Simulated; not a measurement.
# SrCaF4: the cell at several levels of theory, part 2 of 3

The system is SrCaF4 (fluorite host), a generated structure that needn't be the ground state.

Plane waves. Earlier steps stand in the parts before.

**3. Relaxing with r2SCAN**

Start: the result of step 2.

Contents of input.yaml:

```yaml
crystal:
  lattice:
    - [2.0140738794, 1.1628260964, 6.5478550576]
    - [-2.0140738794, 1.1628260964, 6.5478550576]
    - [0.0, -2.3256521929, 6.5478550576]
  atoms:
    - { symbol: Ca, position: [0.0, 0.0, 0.0] }
    - { symbol: F, position: [0.1207614428, 0.1207614428, 0.1207614428] }
    - { symbol: F, position: [0.3710360767, 0.3710360767, 0.3710360767] }
    - { symbol: Sr, position: [0.5, 0.5, 0.5] }
    - { symbol: F, position: [0.6289639233, 0.6289639233, 0.6289639233] }
    - { symbol: F, position: [0.8792385572, 0.8792385572, 0.8792385572] }
kpoints:
  mp_grid: { grid: [6, 6, 6] }
hamiltonian:
  xc: r2scan
scf:
  occupations: { method: fermi_dirac, width: 0.02 }
relax:
  f_tol: 0.005
  cell: {}
```

The run is started by

```
dft run input.yaml --threads 2 --pin off --max-ram 18432MiB --backend cpu --events-out ev --progress --plain --runs-dir out
```

Log:

```text
basis.fft_grid_basis auto: the FFT boxes are laid along the combinations [[1, 0, -1], [0, 1, -1], [0, 0, 1]] of the cell's own vectors, 4.028, 4.028 and 6.949 Å long. The dense box has 30×30×54 points. Along the cell's own vectors, as sized, it would have 54×54×54, 3.24 times as many. Of the 12 symmetry operations that the crystal satisfies within crystal.symmetry.tolerance (time reversal apart; of a slab, those that keep its plane) the dense box along the cell's own vectors carries 12, and the one as laid loses 8 of those. basis.fft_grid_basis: typed keeps the cell's own vectors: state it where this run's energies or levels are differenced outside the engine with another run's, or held beside a run that keeps those vectors.
Engine: dft, x86_64-unknown-linux-gnu
Pseudopotentials: kind: paw
Pseudopotential: Ca, paw, valence charge 10, recommended cutoff 500 eV (meta_gga), Ca.paw
Pseudopotential: F, paw, valence charge 7, recommended cutoff 500 eV (meta_gga), F.paw
Pseudopotential: Sr, paw, valence charge 10, recommended cutoff 500 eV (meta_gga), Sr.paw
Functional definition: r2SCAN
  parameter k0 = 0.174
  parameter k1 = 0.065
  parameter a1 = 4.9479
  exchange = r2scan_x(k0 = k0, k1 = k1, a1 = a1)
  correlation = r2scan_c
Crystal: 6 atoms, lattice volume = 92.011 Å³
Basis set: ecut = 500 eV, 2375 PW (Γ), FFT grids on a1−a3, a2−a3, a3, exchange–correlation on 120×120×216 points (64 copies of the dense FFT grid, shifted against one another)
Bands: 30, of which v1, the nominal top of the filled ones, is band 24 counted from 1 (23 counted from 0)
Symmetry: 12 space group operations
Space group: R-3m (ITA 166), of the structure as read, at distance tolerance 4.5e-5 Å
k-points: 32 of 216
Non-local potential: Ca, projectors of the file, l = 0: 3, l = 1: 2, l = 2: 2
Non-local potential: F, projectors of the file, l = 0: 2, l = 1: 2, l = 2: 1
Non-local potential: Sr, projectors of the file, l = 0: 3, l = 1: 2, l = 2: 2
PAW form: soft (Blöchl's): semilocal exchange-correlation on the pseudo side does not see the compensation charge
PAW frozen core: Ca, regenerated for the run's functional (the file was generated under x = pbe(κ = 0.804, μ = 0.2195149727645171), c = pbe(β = 0.06672455060314922))
PAW frozen core: F, regenerated for the run's functional (the file was generated under x = pbe(κ = 0.804, μ = 0.2195149727645171), c = pbe(β = 0.06672455060314922))
PAW frozen core: Sr, regenerated for the run's functional (the file was generated under x = pbe(κ = 0.804, μ = 0.2195149727645171), c = pbe(β = 0.06672455060314922))
PAW one-centre angular grid: Ca, 302 points (default); XC on 160 Gauss nodes
PAW one-centre angular grid: F, 302 points (default); XC on 160 Gauss nodes
PAW one-centre angular grid: Sr, 302 points (default); XC on 160 Gauss nodes
Initial density: superposition of atomic densities (neutral atoms: chi_scale 0, normalization atom), corrected by the library's trained network
Initial wavefunctions: pseudopotential atomic-orbital guess
Functional: x = r2scan, c = r2scan; τ floored in thin density (d = 2e-4 eV/Å³)
SCF iter   1: F=—  HF=-8629.404621 eV  |F-HF|=—  |Δ(HF+E_count)|=         —  Δρ=8.78e-3  dr2=6.99e-2  dr2_τ=1.30e-1  ethr=1.77e-3  ⟨swp⟩=10.0  Hψ=5548  notcnv=0
preconditioner: auto → Resta (q_TF=auto, 2.448 Å⁻¹)  ε∞=2.9  [insulator: Δε(μ)=7.715 eV  Ē_g=18.672 eV  σ=0.020 eV  W_gap=1.00  n_scr=28 (ndim 8)  ℏωp=25.7 eV  f_vac=0.122  D(μ)=0.00/eV (n_scr^D=0)  ε∞_Penn≈2.9]
SCF iter   2: F=—  HF=-8629.555515 eV  |F-HF|=—  |Δ(HF+E_count)|=   1.51e-1  Δρ=3.97e-3  dr2=6.36e-3  dr2_τ=1.68e-3  ethr=1.46e-4  ⟨swp⟩=3.0  Hψ=2163  notcnv=0  defer=55
SCF iter   3: F=—  HF=-8629.554663 eV  |F-HF|=—  |Δ(HF+E_count)|=   8.52e-4  Δρ=1.56e-3  dr2=1.47e-3  dr2_τ=1.92e-4  ethr=1.32e-5  ⟨swp⟩=2.2  Hψ=1626  notcnv=0  defer=23
automatic band count: iteration 3 solves 29 bands in place of 30: the levels show a gap, and the empty bands left out lie too high to hold charge; the band table lists the bands solved (type scf.n_extra_bands for more)
SCF iter   4: F=—  HF=-8629.554291 eV  |F-HF|=—  |Δ(HF+E_count)|=   3.72e-4  Δρ=3.53e-4  dr2=5.53e-5  dr2_τ=1.03e-5  ethr=3.06e-6  ⟨swp⟩=2.1  Hψ=1620  notcnv=0  defer=23
SCF iter   5: F=—  HF=-8629.554305 eV  |F-HF|=—  |Δ(HF+E_count)|=   1.47e-5  Δρ=1.42e-4  dr2=1.03e-5  dr2_τ=1.67e-6  ethr=1.15e-7  ⟨swp⟩=2.0  Hψ=1616  notcnv=0  defer=23
SCF iter   6: F=—  HF=-8629.554305 eV  |F-HF|=—  |Δ(HF+E_count)|=   5.46e-7  Δρ=2.78e-5  dr2=4.09e-7  dr2_τ=9.40e-8  ethr=2.16e-8  ⟨swp⟩=2.0  Hψ=1546  notcnv=0  defer=23
SCF iter   7: F=-8629.554305 eV  HF=-8629.554305 eV  |F-HF|=4.68e-9  |Δ(HF+E_count)|=   2.60e-7  Δρ=8.58e-6  dr2=4.87e-8  dr2_τ=5.79e-9  ethr=2.08e-10  ⟨swp⟩=5.0  Hψ=3728  notcnv=0
SCF 1 converged in 7 iterations: F = -8629.554305 eV  dr2 = 4.87e-8
relax step   1: F+E_penalty+E_count = -8629.55430517 eV  Δ(F+E_penalty+E_count) = +0.000e0 eV  max|allowed force component| = 1.675e-2 eV/Å  Δτ_max = 0.0000 Å  P = -2.718 GPa  Ω = 92.011 Å³  (7 SCF iters, dr2 threshold 1.00e-7 eV, accepted)
Crystal: 6 atoms, lattice volume = 88.057 Å³
Basis set: ecut = 500 eV, 2255 PW (Γ), FFT grids on a1−a3, a2−a3, a3, exchange–correlation on 120×120×216 points (64 copies of the dense FFT grid, shifted against one another)
Initial density: handed on by an earlier stage of this run
Initial wavefunctions: those handed on with the density
iter 1 solved again at ethr=2.15e-5 eV; its pass at ethr=3.10e-3 eV (dr2=1.03e-2 eV) is discarded
SCF iter   1: F=—  HF=-8629.535117 eV  |F-HF|=—  |Δ(HF+E_count)|=         —  Δρ=2.63e-3  dr2=1.07e-2  dr2_τ=7.95e-2  ethr=2.15e-5  ⟨swp⟩=1.9  Hψ=5421  notcnv=0
automatic band count: iteration 1 solves 28 bands in place of 30: the levels show a gap, and the empty bands left out lie too high to hold charge; the band table lists the bands solved (type scf.n_extra_bands for more)
preconditioner: auto → Resta (q_TF=auto, 2.466 Å⁻¹)  ε∞=3.1  [insulator: Δε(μ)=7.695 eV  Ē_g=18.194 eV  σ=0.020 eV  W_gap=1.00  n_scr=28 (ndim 8)  ℏωp=26.2 eV  f_vac=0.113  D(μ)=0.00/eV (n_scr^D=0)  ε∞_Penn≈3.1]
SCF iter   2: F=—  HF=-8629.584080 eV  |F-HF|=—  |Δ(HF+E_count)|=   4.90e-2  Δρ=1.52e-3  dr2=3.37e-3  dr2_τ=1.60e-4  ethr=2.15e-5  ⟨swp⟩=3.2  Hψ=1928  notcnv=0
SCF iter   3: F=—  HF=-8629.583237 eV  |F-HF|=—  |Δ(HF+E_count)|=   8.43e-4  Δρ=6.24e-4  dr2=3.50e-4  dr2_τ=2.96e-5  ethr=7.02e-6  ⟨swp⟩=2.6  Hψ=1663  notcnv=0
SCF iter   4: F=—  HF=-8629.583308 eV  |F-HF|=—  |Δ(HF+E_count)|=   7.12e-5  Δρ=2.50e-4  dr2=4.82e-5  dr2_τ=5.16e-6  ethr=7.30e-7  ⟨swp⟩=2.0  Hψ=1444  notcnv=0
SCF iter   5: F=—  HF=-8629.583331 eV  |F-HF|=—  |Δ(HF+E_count)|=   2.35e-5  Δρ=1.08e-4  dr2=6.35e-6  dr2_τ=8.03e-7  ethr=1.00e-7  ⟨swp⟩=2.0  Hψ=1536  notcnv=0
SCF iter   6: F=—  HF=-8629.583333 eV  |F-HF|=—  |Δ(HF+E_count)|=   1.82e-6  Δρ=4.01e-5  dr2=7.94e-7  dr2_τ=9.33e-8  ethr=1.32e-8  ⟨swp⟩=2.0  Hψ=1534  notcnv=0
SCF iter   7: F=-8629.583334 eV  HF=-8629.583334 eV  |F-HF|=2.02e-8  |Δ(HF+E_count)|=   3.40e-7  Δρ=1.46e-5  dr2=1.24e-7  dr2_τ=2.00e-8  ethr=1.25e-9  ⟨swp⟩=5.0  Hψ=3613  notcnv=0
SCF 2 converged in 7 iterations: F = -8629.583334 eV  dr2 = 1.24e-7
relax step   2: F+E_penalty+E_count = -8629.58333361 eV  Δ(F+E_penalty+E_count) = -2.903e-2 eV  max|allowed force component| = 8.450e-2 eV/Å  Δτ_max = 0.0071 Å  P = +0.615 GPa  Ω = 88.057 Å³  energy of the carried Pulay correction = +2.417e-3 eV  (7 SCF iters, dr2 threshold 6.00e-7 eV, accepted)
Crystal: 6 atoms, lattice volume = 88.697 Å³
Basis set: ecut = 500 eV, 2279 PW (Γ), FFT grids on a1−a3, a2−a3, a3, exchange–correlation on 120×120×216 points (64 copies of the dense FFT grid, shifted against one another)
iter 1 solved again at ethr=2.91e-6 eV; its pass at ethr=3.10e-3 eV (dr2=1.40e-3 eV) is discarded
SCF iter   1: F=—  HF=-8629.574399 eV  |F-HF|=—  |Δ(HF+E_count)|=         —  Δρ=1.74e-3  dr2=1.40e-3  dr2_τ=4.12e-2  ethr=2.91e-6  ⟨swp⟩=2.2  Hψ=5221  notcnv=0
automatic band count: iteration 1 solves 28 bands in place of 30: the levels show a gap, and the empty bands left out lie too high to hold charge; the band table lists the bands solved (type scf.n_extra_bands for more)
preconditioner: auto → Resta (q_TF=auto, 2.463 Å⁻¹)  ε∞=3.1  [insulator: Δε(μ)=7.618 eV  Ē_g=18.169 eV  σ=0.020 eV  W_gap=1.00  n_scr=28 (ndim 8)  ℏωp=26.2 eV  f_vac=0.122  D(μ)=0.00/eV (n_scr^D=0)  ε∞_Penn≈3.1]
SCF iter   2: F=—  HF=-8629.585545 eV  |F-HF|=—  |Δ(HF+E_count)|=   1.11e-2  Δρ=7.03e-4  dr2=2.36e-4  dr2_τ=4.37e-5  ethr=2.91e-6  ⟨swp⟩=2.4  Hψ=1776  notcnv=0
SCF iter   3: F=—  HF=-8629.585523 eV  |F-HF|=—  |Δ(HF+E_count)|=   2.16e-5  Δρ=2.72e-4  dr2=5.49e-5  dr2_τ=6.30e-6  ethr=4.91e-7  ⟨swp⟩=2.3  Hψ=1470  notcnv=0
SCF iter   4: F=—  HF=-8629.585518 eV  |F-HF|=—  |Δ(HF+E_count)|=   4.78e-6  Δρ=7.34e-5  dr2=7.11e-6  dr2_τ=4.33e-7  ethr=1.14e-7  ⟨swp⟩=2.0  Hψ=1343  notcnv=0
SCF iter   5: F=-8629.585519 eV  HF=-8629.585519 eV  |F-HF|=2.27e-7  |Δ(HF+E_count)|=   6.78e-7  Δρ=2.97e-5  dr2=4.73e-7  dr2_τ=9.41e-8  ethr=1.25e-9  ⟨swp⟩=4.0  Hψ=4253  notcnv=0
SCF 3 converged in 5 iterations: F = -8629.585519 eV  dr2 = 4.73e-7
relax step   3: F+E_penalty+E_count = -8629.58551928 eV  Δ(F+E_penalty+E_count) = -2.186e-3 eV  max|allowed force component| = 2.498e-2 eV/Å  Δτ_max = 0.0147 Å  P = -0.019 GPa  Ω = 88.697 Å³  energy of the carried Pulay correction = +2.014e-3 eV  (5 SCF iters, dr2 threshold 6.00e-7 eV, accepted)
Crystal: 6 atoms, lattice volume = 88.699 Å³
iter 1 solved again at ethr=1.29e-7 eV; its pass at ethr=3.10e-3 eV (dr2=6.20e-5 eV) is discarded
SCF iter   1: F=—  HF=-8629.585365 eV  |F-HF|=—  |Δ(HF+E_count)|=         —  Δρ=4.18e-4  dr2=5.88e-5  dr2_τ=2.25e-3  ethr=1.29e-7  ⟨swp⟩=2.2  Hψ=5135  notcnv=0
automatic band count: iteration 1 solves 28 bands in place of 30: the levels show a gap, and the empty bands left out lie too high to hold charge; the band table lists the bands solved (type scf.n_extra_bands for more)
preconditioner: auto → Resta (q_TF=auto, 2.463 Å⁻¹)  ε∞=3.1  [insulator: Δε(μ)=7.623 eV  Ē_g=18.174 eV  σ=0.020 eV  W_gap=1.00  n_scr=28 (ndim 8)  ℏωp=26.2 eV  f_vac=0.121  D(μ)=0.00/eV (n_scr^D=0)  ε∞_Penn≈3.1]
SCF iter   2: F=—  HF=-8629.585633 eV  |F-HF|=—  |Δ(HF+E_count)|=   2.67e-4  Δρ=1.63e-4  dr2=7.21e-6  dr2_τ=2.66e-6  ethr=1.23e-7  ⟨swp⟩=2.0  Hψ=1716  notcnv=0
SCF iter   3: F=—  HF=-8629.585636 eV  |F-HF|=—  |Δ(HF+E_count)|=   3.19e-6  Δρ=6.14e-5  dr2=1.41e-6  dr2_τ=3.18e-7  ethr=1.50e-8  ⟨swp⟩=2.1  Hψ=1570  notcnv=0
SCF iter   4: F=—  HF=-8629.585636 eV  |F-HF|=—  |Δ(HF+E_count)|=   1.09e-7  Δρ=1.82e-5  dr2=2.23e-7  dr2_τ=2.61e-8  ethr=2.94e-9  ⟨swp⟩=2.0  Hψ=1254  notcnv=0
SCF iter   5: F=-8629.585636 eV  HF=-8629.585636 eV  |F-HF|=6.64e-10  |Δ(HF+E_count)|=   3.47e-9  Δρ=5.65e-6  dr2=1.48e-8  dr2_τ=3.28e-9  ethr=8.12e-11  ⟨swp⟩=5.0  Hψ=3680  notcnv=0
SCF 4 converged in 5 iterations: F = -8629.585636 eV  dr2 = 1.48e-8
relax step   4: F+E_penalty+E_count = -8629.58563605 eV  Δ(F+E_penalty+E_count) = -1.168e-4 eV  max|allowed force component| = 2.772e-3 eV/Å  Δτ_max = 0.0040 Å  P = -0.013 GPa  Ω = 88.699 Å³  energy of the carried Pulay correction = +2.012e-3 eV  (5 SCF iters, dr2 threshold 3.90e-8 eV, accepted)
Initial wavefunctions: pseudopotential atomic-orbital guess (no wavefunctions were taken with the density)
iter 1 solved again at ethr=1.04e-6 eV; its pass at ethr=3.10e-3 eV (dr2=4.97e-4 eV) is discarded
SCF iter   1: F=—  HF=-8629.583368 eV  |F-HF|=—  |Δ(HF+E_count)|=         —  Δρ=1.51e-4  dr2=2.00e-6  dr2_τ=7.43e-6  ethr=1.04e-6  ⟨swp⟩=3.2  Hψ=8382  notcnv=0
preconditioner: auto → Resta (q_TF=auto, 2.463 Å⁻¹)  ε∞=3.0  [insulator: Δε(μ)=7.625 eV  Ē_g=18.605 eV  σ=0.020 eV  W_gap=1.00  n_scr=28 (ndim 8)  ℏωp=26.2 eV  f_vac=0.121  D(μ)=0.00/eV (n_scr^D=0)  ε∞_Penn≈3.0]
SCF iter   2: F=—  HF=-8629.583371 eV  |F-HF|=—  |Δ(HF+E_count)|=   2.97e-6  Δρ=7.65e-5  dr2=5.69e-7  dr2_τ=9.80e-7  ethr=4.16e-9  ⟨swp⟩=2.0  Hψ=1715  notcnv=0
SCF iter   3: F=—  HF=-8629.583372 eV  |F-HF|=—  |Δ(HF+E_count)|=   1.16e-6  Δρ=1.66e-5  dr2=8.36e-8  dr2_τ=2.90e-8  ethr=1.19e-9  ⟨swp⟩=2.0  Hψ=1664  notcnv=0
SCF iter   4: F=—  HF=-8629.583372 eV  |F-HF|=—  |Δ(HF+E_count)|=   2.44e-9  Δρ=1.46e-6  dr2=1.15e-9  dr2_τ=3.56e-10  ethr=1.74e-10  ⟨swp⟩=2.0  Hψ=1664  notcnv=0
SCF iter   5: F=—  HF=-8629.583372 eV  |F-HF|=—  |Δ(HF+E_count)|=  8.37e-10  Δρ=4.63e-7  dr2=1.23e-10  dr2_τ=8.02e-11  ethr=2.39e-12  ⟨swp⟩=2.0  Hψ=1697  notcnv=0
SCF iter   6: F=-8629.583372 eV  HF=-8629.583372 eV  |F-HF|=0.00e0  |Δ(HF+E_count)|=  4.91e-11  Δρ=1.35e-7  dr2=1.35e-11  dr2_τ=1.11e-12  ethr=1.00e-12  ⟨swp⟩=5.0  Hψ=3509  notcnv=0
SCF 5 converged in 6 iterations: F = -8629.583372 eV  dr2 = 1.35e-11
relax step   5: F+E_penalty+E_count = -8629.58337170 eV  Δ(F+E_penalty+E_count) = +2.264e-3 eV  max|allowed force component| = 2.712e-3 eV/Å  Δτ_max = 0.0000 Å  P = +0.014 GPa  Ω = 88.699 Å³  stress off target by 1.60e-2 GPa  SCF on the basis re-selected at this cell (its energy is not comparable with the rows above)  (6 SCF iters)
basis re-selected at this cell: Δ(F+E_penalty+E_count) = +2.264e-3 eV, ΔP = +0.026 GPa vs the last step (what re-selecting the basis moved, of the pressure what is left beyond the Pulay correction that the steps carried, after the strain that the cell walked since its last selection, with what the two solves' SCF thresholds leave and, on support functions, any second-order correction that the steps lacked; it is no measure of the basis error at this ecutwfc). This SCF's stress stands 1.60e-2 GPa from its target on what of the cell is left free (relax.cell.stress_tol is 5.00e-2 GPa) and its largest allowed force component is 2.71e-3 eV/Å (relax.f_tol is 5.00e-3 eV/Å): within both
SCF converged after 6 iterations
Free energy (F): -8629.583372 eV
Harris-Foulkes:  -8629.583372 eV  (|F-HF|=0.00e0)
Internal energy: -8629.583372 eV  (E = F + TS)
E sigma→0 (E₀):  -8629.583372 eV
Fermi energy:    6.701533 eV
--- Per-component energies (eV) ---
  E_band       = -370.422635
  E_kinetic    = 1361.789504
  E_local      = -3604.496641  (includes V_loc(G=0)·N_el)
  E_nonlocal   = 555.588336
  E_hartree    = 1242.296758
  E_xc         = -621.959007
  E_vxc        = -843.124880  (∫ρ·V_xc dr)
  E_paw        = -4391.588636  (= ΣΔE_a)
  E_vpaw       = -380.497987  (= ΣTr[D̂ρ^β])
  E_aug_tail   = 0.004231  (compensation charges beyond the density's cutoff)
  E_vtau       = 55.721163  (kinetic-family band-sum trace: ∫τ·v_τ [+ j·A + Jᵃ·Aᵃ] dr)
  E_ewald      = -3170.725648
  E_core_change = -0.492268  (= ΣΔE_core)
  E_smearing   = -0.000000  (= −TS)
  E_closure    = 0.000000  (closes the sum)
  Σ components = -8629.583372   (vs F -8629.583372, Δ=0.00e0)
--- Forces (eV/Å), atoms counted from 1 ---
  atom   1  Ca    -0.00000000    -0.00000000    -0.00000000
  atom   2  F      0.00000000     0.00000000    -0.00271163
  atom   3  F      0.00000000    -0.00000000     0.00103065
  atom   4  Sr     0.00000000     0.00000000     0.00000000
  atom   5  F      0.00000000     0.00000000    -0.00103065
  atom   6  F      0.00000000    -0.00000000     0.00271163
  max |Σ_I F_I| component: 1.58e-30 eV/Å
--- Stress (GPa, compression-positive) ---
        0.016042       0.000000       0.000000
        0.000000       0.016042       0.000000
        0.000000       0.000000       0.008577
  P = ⅓ Tr σ = 0.0136 GPa (0.136 kbar)
--- Relaxed structure (4 steps of the walk, 4 accepted, 1 SCFs on fresh bases) ---
  F+E_penalty+E_count = -8629.58337170 eV   max|allowed force component| = 2.712e-3 eV/Å   (the final SCF, on the basis selected at the relaxed cell)
  cell:  # Å, volume = 88.6993 Å³
    - [1.989405101910867, 1.1485835710989867, 6.469686509628048]
    - [-1.989405101910867, 1.1485835710989867, 6.469686509628048]
    - [-4.183929807900408e-33, -2.2971671422473765, 6.469686509619277]
  atoms:
    - { symbol: Ca, position: [1.471833533196436e-20, 1.4718335331965383e-20, 1.4718335332100706e-20] }
    - { symbol: F, position: [0.12058069113529264, 0.12058069113529264, 0.12058069113529266] }
    - { symbol: F, position: [0.3708086550804108, 0.3708086550804108, 0.3708086550804108] }
    - { symbol: Sr, position: [0.4999999999999999, 0.4999999999999999, 0.49999999999999994] }
    - { symbol: F, position: [0.6291913449195887, 0.6291913449195887, 0.629191344919589] }
    - { symbol: F, position: [0.8794193088647069, 0.8794193088647069, 0.8794193088647071] }
```

Run time: 20 s. Hardware: 2 threads of AMD EPYC 7R13 (Zen 3), shared host; peak memory 0.74 GiB.

The path of the relaxation:

| step | energy change (meV/atom) | largest force (eV/Å) | pressure (GPa) | volume (Å³/atom) |
| --- | --- | --- | --- | --- |
| 1 | 0.0 | 0.0168 | -2.72 | 15.335 |
| 2 | -4.8 | 0.0845 | 0.62 | 14.676 |
| 3 | -5.2 | 0.0250 | -0.02 | 14.783 |
| 4 | -5.2 | 0.0028 | -0.01 | 14.783 |
| 5 | -4.8 | 0.0027 | 0.01 | 14.783 |

Step 5 solves the same cell on a plane-wave basis chosen anew, so the energy can jump there without a move.

The table lists every geometry solved, with passes on a fresh basis, whose energies don't compare exactly with the rows above.

|  | before | after | change |
| --- | --- | --- | --- |
| a (Å) | 4.028 | 3.979 | -1.22 % |
| c (Å) | 19.644 | 19.409 | -1.19 % |
| volume (Å³/atom) | 15.335 | 14.783 | -3.60 % |
| shortest distance (Å) | 2.372 | 2.340 | -1.34 % |
| space group | R-3m | R-3m | same |

[end of part 2 of 3]
